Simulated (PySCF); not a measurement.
# C45H31BN2O2: NMR shifts, electronic excitations

What do calculations give for the NMR shifts, electronic excitations of C45H31BN2O2 (`CN1c2ccccc2N(c2ccc(/C=C/c3ccc(-c4cc5c6c(c4)Oc4ccccc4B6c4ccccc4O5)cc3)cc2)c2ccccc21`)?

Computed with PySCF 2.14.0 and routines of our own; the level stands in each step. Atoms count from 0.

## 1. The starting structure

81 atoms, charge 0, multiplicity 1; geometry from: GFN2-xTB.

## 2. NMR shifts: GIAO LDA/3-21G

Job settings and geometry (Å):

```
{"job": {"kind": "nmr", "basis": "3-21G", "pop": false, "xc": "LDA"}, "charge": 0, "multiplicity": 1}
C     11.558722     0.189858    -1.132511
N     10.231954     0.203097    -0.577074
C      9.603231    -0.990840    -0.226333
C     10.294455    -2.185614    -0.098871
C      9.622870    -3.370612     0.183859
C      8.257124    -3.365049     0.357443
C      7.553960    -2.169691     0.268082
C      8.210836    -0.984401    -0.017113
N      7.526407     0.223504    -0.124004
C      6.108550     0.240051    -0.140311
C      5.365949     0.192700     1.034562
C      3.987267     0.206204     0.983183
C      3.316724     0.272584    -0.240403
C      1.870698     0.288035    -0.345745
C      1.010873    -0.143889     0.585870
C     -0.433036    -0.126705     0.458729
C     -1.201414    -0.963629     1.272221
C     -2.575569    -0.984316     1.173852
C     -3.236995    -0.161070     0.263518
C     -4.701404    -0.175289     0.164891
C     -5.324427    -0.088965    -1.077982
C     -6.710116    -0.118756    -1.159960
C     -7.506916    -0.201714    -0.007760
C     -6.855169    -0.271756     1.232589
C     -5.470675    -0.276282     1.320983
O     -7.552811    -0.344029     2.390395
C     -8.907707    -0.212836     2.421300
C     -9.448425    -0.164882     3.708906
C    -10.801566     0.010513     3.883677
C    -11.628529     0.150667     2.774796
C    -11.093601     0.083486     1.507955
C     -9.725694    -0.119437     1.278584
B     -9.026015    -0.220930    -0.098596
C     -9.551081    -0.342407    -1.549265
C    -10.875266    -0.587614    -1.937288
C    -11.254673    -0.673649    -3.257795
C    -10.306669    -0.507174    -4.261001
C     -8.989200    -0.290681    -3.928743
C     -8.605134    -0.226443    -2.586444
O     -7.266739    -0.060115    -2.393519
C     -2.474564     0.686202    -0.539402
C     -1.100313     0.704929    -0.444191
C      4.077230     0.341087    -1.409825
C      5.454899     0.318095    -1.363793
C      8.225642     1.424805    -0.048303
C      7.580116     2.620301     0.219704
C      8.294654     3.809992     0.287125
C      9.660216     3.799059     0.111912
C     10.320072     2.602409    -0.148728
C      9.617604     1.412127    -0.254729
H     12.343241     0.192562    -0.366177
H     11.686546     1.066200    -1.768739
H     11.676804    -0.699343    -1.752507
H     11.365456    -2.209753    -0.221906
H     10.183129    -4.290160     0.260664
H      7.725072    -4.280229     0.568377
H      6.483873    -2.164614     0.406716
H      5.879841     0.153467     1.984012
H      3.421999     0.188374     1.902218
H      1.490279     0.647365    -1.292888
H      1.384576    -0.585277     1.500621
H     -0.705407    -1.615834     1.977942
H     -3.146537    -1.659264     1.794214
H     -4.741854    -0.031256    -1.983932
H     -5.004347    -0.323387     2.292234
H     -8.778617    -0.251717     4.550847
H    -11.213761     0.054543     4.880580
H    -12.687094     0.316138     2.910853
H    -11.744999     0.211577     0.657951
H    -11.616910    -0.736273    -1.168762
H    -12.283703    -0.873409    -3.517737
H    -10.596489    -0.564356    -5.299455
H     -8.229397    -0.184048    -4.688052
H     -2.971632     1.356063    -1.225356
H     -0.537940     1.389863    -1.060857
H      3.572628     0.400033    -2.363399
H      6.035622     0.364475    -2.272801
H      6.510782     2.626239     0.364769
H      7.772189     4.733413     0.484521
H     10.229795     4.714212     0.173200
H     11.391213     2.613340    -0.270307
```

Method: GIAO LDA/3-21G NMR shielding, non-relativistic, gas phase.

The run is started by

```
OMP_NUM_THREADS=4 python large_run.py task.json out
```

One launch serves the whole session: the jobs run in the order shown.

The program printed:

```text
start: PBE on a coarse grid of 68963 points
cycle   1  E = -2004.2499347901  dE =  8.332e+00  |g| = 1.139e+00  |ddm| = 1.159e+01
cycle   2  E = -2003.6275879772  dE =  6.223e-01  |g| = 1.903e+00  |ddm| = 3.705e+00
cycle   3  E = -2004.4219414932  dE = -7.944e-01  |g| = 7.381e-01  |ddm| = 2.986e+00
cycle   4  E = -2004.5798601681  dE = -1.579e-01  |g| = 1.719e-01  |ddm| = 1.194e+00
cycle   5  E = -2004.5860159752  dE = -6.156e-03  |g| = 8.100e-02  |ddm| = 2.858e-01
cycle   6  E = -2004.5874670141  dE = -1.451e-03  |g| = 4.091e-02  |ddm| = 1.504e-01
cycle   7  E = -2004.5879277292  dE = -4.607e-04  |g| = 8.017e-03  |ddm| = 5.912e-02
final grid: 640054 points
cycle   8  E = -1989.4306824755  dE = -2.448e-02  |g| = 7.393e-02  |ddm| = 6.904e-01
cycle   9  E = -1989.4281561892  dE =  2.526e-03  |g| = 1.292e-01  |ddm| = 2.772e-01
cycle  10  E = -1989.4317473689  dE = -3.591e-03  |g| = 4.069e-02  |ddm| = 1.939e-01
cycle  11  E = -1989.4321437219  dE = -3.964e-04  |g| = 1.315e-02  |ddm| = 6.584e-02
cycle  12  E = -1989.4321794085  dE = -3.569e-05  |g| = 6.369e-03  |ddm| = 2.225e-02
cycle  13  E = -1989.4321885625  dE = -9.154e-06  |g| = 2.143e-03  |ddm| = 1.013e-02
cycle  14  E = -1989.4321909268  dE = -2.364e-06  |g| = 4.356e-04  |ddm| = 3.198e-03
cycle  15  E = -1989.4321916933  dE = -7.665e-07  |g| = 2.414e-04  |ddm| = 8.092e-04
cycle  16  E = -1989.4321901189  dE =  1.574e-06  |g| = 5.519e-05  |ddm| = 3.296e-04
converged SCF energy = -1989.4321901189

GIAO shielding tensors (ppm)
atom      isotropic    diamagn.    paramagn.     s11        s22        s33       span
  0 C      175.304     228.425     -53.121    156.001    166.040    203.872     47.872
  1 N      197.788     343.723    -145.935    163.413    212.651    217.301     53.888
  2 C       85.704     260.531    -174.827     31.370     72.993    152.749    121.379
  3 C      107.038     258.813    -151.776     40.439     94.440    186.233    145.794
  4 C       98.225     264.463    -166.238     15.355     88.185    191.134    175.779
  5 C       98.607     247.757    -149.150     16.425     88.296    191.099    174.674
  6 C      105.911     244.895    -138.985     40.920     90.412    186.399    145.479
  7 C       83.475     238.630    -155.155     28.045     71.164    151.217    123.171
  8 N      173.601     327.029    -153.428    151.274    181.056    188.473     37.199
  9 C       81.710     269.293    -187.583      0.277     87.077    157.775    157.498
 10 C       83.939     256.892    -172.953    -10.357     74.591    187.584    197.941
 11 C       93.941     256.100    -162.159     11.951     78.008    191.862    179.911
 12 C       83.840     247.880    -164.040     15.797     43.830    191.892    176.095
 13 C       87.082     257.426    -170.344     12.420     88.803    160.024    147.604
 14 C       86.404     256.744    -170.341     11.403     86.849    160.960    149.557
 15 C       84.148     253.017    -168.868     14.498     47.556    190.391    175.893
 16 C       88.605     258.486    -169.881      9.329     77.138    179.347    170.017
 17 C       90.778     259.030    -168.253      9.365     78.611    184.356    174.990
 18 C       78.861     257.241    -178.380     12.723     42.911    180.948    168.226
 19 C       76.007     246.278    -170.272     10.051     37.976    179.993    169.942
 20 C      107.503     253.670    -146.167     47.393     96.511    178.606    131.213
 21 C       67.117     259.176    -192.059      3.348     62.309    135.693    132.344
 22 C       99.394     255.141    -155.747     19.448     66.829    211.905    192.458
 23 C       67.311     262.591    -195.280      3.320     62.627    135.987    132.666
 24 C      107.158     253.868    -146.710     47.007     96.547    177.919    130.913
 25 O      153.030     400.852    -247.822     50.766     97.678    310.646    259.880
 26 C       64.573     225.736    -161.163     -7.149     62.218    138.652    145.801
 27 C       98.627     252.392    -153.765     27.723     84.402    183.758    156.035
 28 C       88.569     262.217    -173.648      2.305     69.807    193.595    191.290
 29 C       96.017     266.221    -170.204     10.720     81.008    196.324    185.604
 30 C       86.795     257.792    -170.997      3.405     69.673    187.307    183.902
 31 C       93.790     254.202    -160.412     29.003     42.643    209.724    180.721
 32 B       89.414     202.409    -112.995     54.068     61.334    152.839     98.771
 33 C       93.703     255.326    -161.623     28.854     42.511    209.743    180.889
 34 C       86.775     259.035    -172.261      3.397     69.695    187.232    183.834
 35 C       96.032     266.541    -170.509     10.702     81.024    196.370    185.668
 36 C       88.537     261.040    -172.503      2.249     69.844    193.517    191.268
 37 C       98.667     251.900    -153.233     27.864     84.290    183.846    155.982
 38 C       64.445     225.641    -161.196     -7.117     62.053    138.399    145.516
 39 O      152.899     398.549    -245.650     49.868     97.740    311.089    261.222
 40 C       90.819     258.448    -167.628      8.361     78.954    185.142    176.781
 41 C       94.822     257.718    -162.896     13.042     79.720    191.704    178.662
 42 C       84.998     258.228    -173.230      0.762     75.465    178.768    178.006
 43 C       85.729     259.253    -173.524      1.935     73.093    182.159    180.224
 44 C       82.664     237.766    -155.102     28.137     69.062    150.794    122.657
 45 C      104.786     244.000    -139.214     39.893     88.275    186.189    146.296
 46 C       98.438     248.047    -149.609     15.881     88.187    191.246    175.365
 47 C       98.358     264.751    -166.393     15.503     88.402    191.170    175.668
 48 C      107.032     258.460    -151.428     40.559     94.196    186.341    145.782
 49 C       85.757     260.235    -174.478     31.076     73.309    152.884    121.808
 50 H       29.882      24.387       5.495     25.239     26.850     37.556     12.317
 51 H       29.461      25.494       3.967     24.835     27.928     35.621     10.786
 52 H       29.463      25.154       4.309     24.859     27.920     35.609     10.750
 53 H       26.935      31.008      -4.073     22.494     27.231     31.080      8.586
 54 H       26.390      28.135      -1.746     23.455     27.105     28.609      5.155
 55 H       26.535      32.004      -5.469     23.347     27.231     29.028      5.682
 56 H       27.312      33.095      -5.784     21.060     26.926     33.950     12.890
 57 H       25.125      34.786      -9.660     22.036     23.134     30.205      8.169
 58 H       24.785      35.556     -10.772     20.106     24.314     29.934      9.828
 59 H       25.385      38.300     -12.916     20.105     24.391     31.658     11.553
 60 H       25.447      37.478     -12.031     20.441     24.295     31.604     11.163
 61 H       25.359      35.756     -10.397     21.052     25.614     29.411      8.359
 62 H       24.971      36.720     -11.749     19.675     24.659     30.579     10.904
 63 H       25.426      36.207     -10.781     18.896     26.174     31.208     12.312
 64 H       25.423      35.972     -10.549     18.858     26.131     31.280     12.422
 65 H       25.198      32.311      -7.113     20.449     26.097     29.048      8.599
 66 H       24.973      27.501      -2.528     21.299     26.256     27.364      6.065
 67 H       25.198      24.539       0.660     21.334     26.676     27.585      6.251
 68 H       23.929      28.051      -4.122     16.842     25.420     29.524     12.682
 69 H       23.931      28.089      -4.159     16.822     25.436     29.534     12.712
 70 H       25.199      24.806       0.393     21.339     26.683     27.574      6.235
 71 H       24.971      28.151      -3.180     21.283     26.266     27.364      6.081
 72 H       25.198      33.021      -7.823     20.442     26.136     29.016      8.574
 73 H       24.952      36.996     -12.044     19.474     24.553     30.830     11.355
 74 H       24.818      37.066     -12.248     19.755     24.514     30.186     10.431
 75 H       25.128      35.094      -9.966     21.278     24.809     29.298      8.021
 76 H       25.131      35.947     -10.817     21.399     24.179     29.814      8.415
 77 H       27.476      32.625      -5.149     21.502     26.716     34.209     12.707
 78 H       26.533      31.465      -4.933     23.409     27.146     29.043      5.635
 79 H       26.390      27.678      -1.288     23.479     27.057     28.635      5.156
 80 H       26.941      30.801      -3.860     22.551     27.219     31.053      8.502
```

Run time: 44 s. Hardware: 4 threads of Arm Neoverse N1, shared host; peak memory 1.6 GiB.

The references, computed at this level on geometries of the same kind, shield at (ppm): $^{1}$H TMS 32.72, $^{13}$C TMS 206.9, $^{15}$N NH3 271.9, $^{17}$O H2O 335.2. Their shielding less the atom's gives the shift. The references are single molecules in the gas phase, so shifts against H2O, NH3, PH3, H3PO4 or CFCl3 are not on the usual liquid scales and can be off by tens of ppm. Atoms listed in one row are averaged.

```
   atoms                       environment  σ (ppm)  δ (ppm)
C26, C38    aromatic carbon bearing oxygen     64.5    142.4
C21, C23    aromatic carbon bearing oxygen     67.2    139.7
     C19       substituted aromatic carbon     76.0    130.9
     C18       substituted aromatic carbon     78.9    128.0
      C9  aromatic carbon bearing nitrogen     81.7    125.2
 C7, C44  aromatic carbon bearing nitrogen     83.1    123.8
     C12       substituted aromatic carbon     83.8    123.1
     C15       substituted aromatic carbon     84.1    122.8
C10, C43                       aromatic CH     84.8    122.1
 C2, C49  aromatic carbon bearing nitrogen     85.7    121.2
     C14                         alkene CH     86.4    120.5
C30, C34                       aromatic CH     86.8    120.1
     C13                         alkene CH     87.1    119.8
C28, C36                       aromatic CH     88.6    118.3
C11, C42                       aromatic CH     89.5    117.4
C17, C40                       aromatic CH     90.8    116.1
C16, C41                       aromatic CH     91.7    115.2
C31, C33       substituted aromatic carbon     93.7    113.2
C29, C35                       aromatic CH     96.0    110.9
 C4, C47                       aromatic CH     98.3    108.6
 C5, C46                       aromatic CH     98.5    108.4
C27, C37                       aromatic CH     98.6    108.3
     C22       substituted aromatic carbon     99.4    107.5
 C6, C45                       aromatic CH    105.3    101.6
 C3, C48                       aromatic CH    107.0     99.9
C20, C24                       aromatic CH    107.3     99.6
      C0         methyl carbon bonded to N    175.3     31.6
H68, H69        hydrogen on an aromatic CH    23.93     8.79
H58, H75        hydrogen on an aromatic CH    24.96     7.76
H62, H73        hydrogen on an aromatic CH    24.96     7.75
H66, H71        hydrogen on an aromatic CH    24.97     7.74
H61, H74        hydrogen on an aromatic CH    25.09     7.63
H57, H76        hydrogen on an aromatic CH    25.13     7.59
H65, H72        hydrogen on an aromatic CH    25.20     7.52
H67, H70        hydrogen on an aromatic CH    25.20     7.52
     H59          hydrogen on an alkene CH    25.38     7.33
H63, H64        hydrogen on an aromatic CH    25.42     7.29
     H60          hydrogen on an alkene CH    25.45     7.27
H54, H79        hydrogen on an aromatic CH    26.39     6.33
H55, H78        hydrogen on an aromatic CH    26.53     6.18
```

Ring of atoms N1, C2, C7, N8, C44, C49: NICS(0) 7.9, NICS(1) 4.8, NICS(1)zz 23.8 ppm (means of both faces; NICS(1) differs between them: 3.5 and 6.2).

Ring of atoms C2, C3, C4, C5, C6, C7: NICS(0) -4.9, NICS(1) -6.6, NICS(1)zz -10.3 ppm (means of both faces).

Ring of atoms C9, C10, C11, C12, C42, C43: NICS(0) -6.6, NICS(1) -9.3, NICS(1)zz -21.1 ppm (means of both faces).

(Continued in part 2 of 4.)
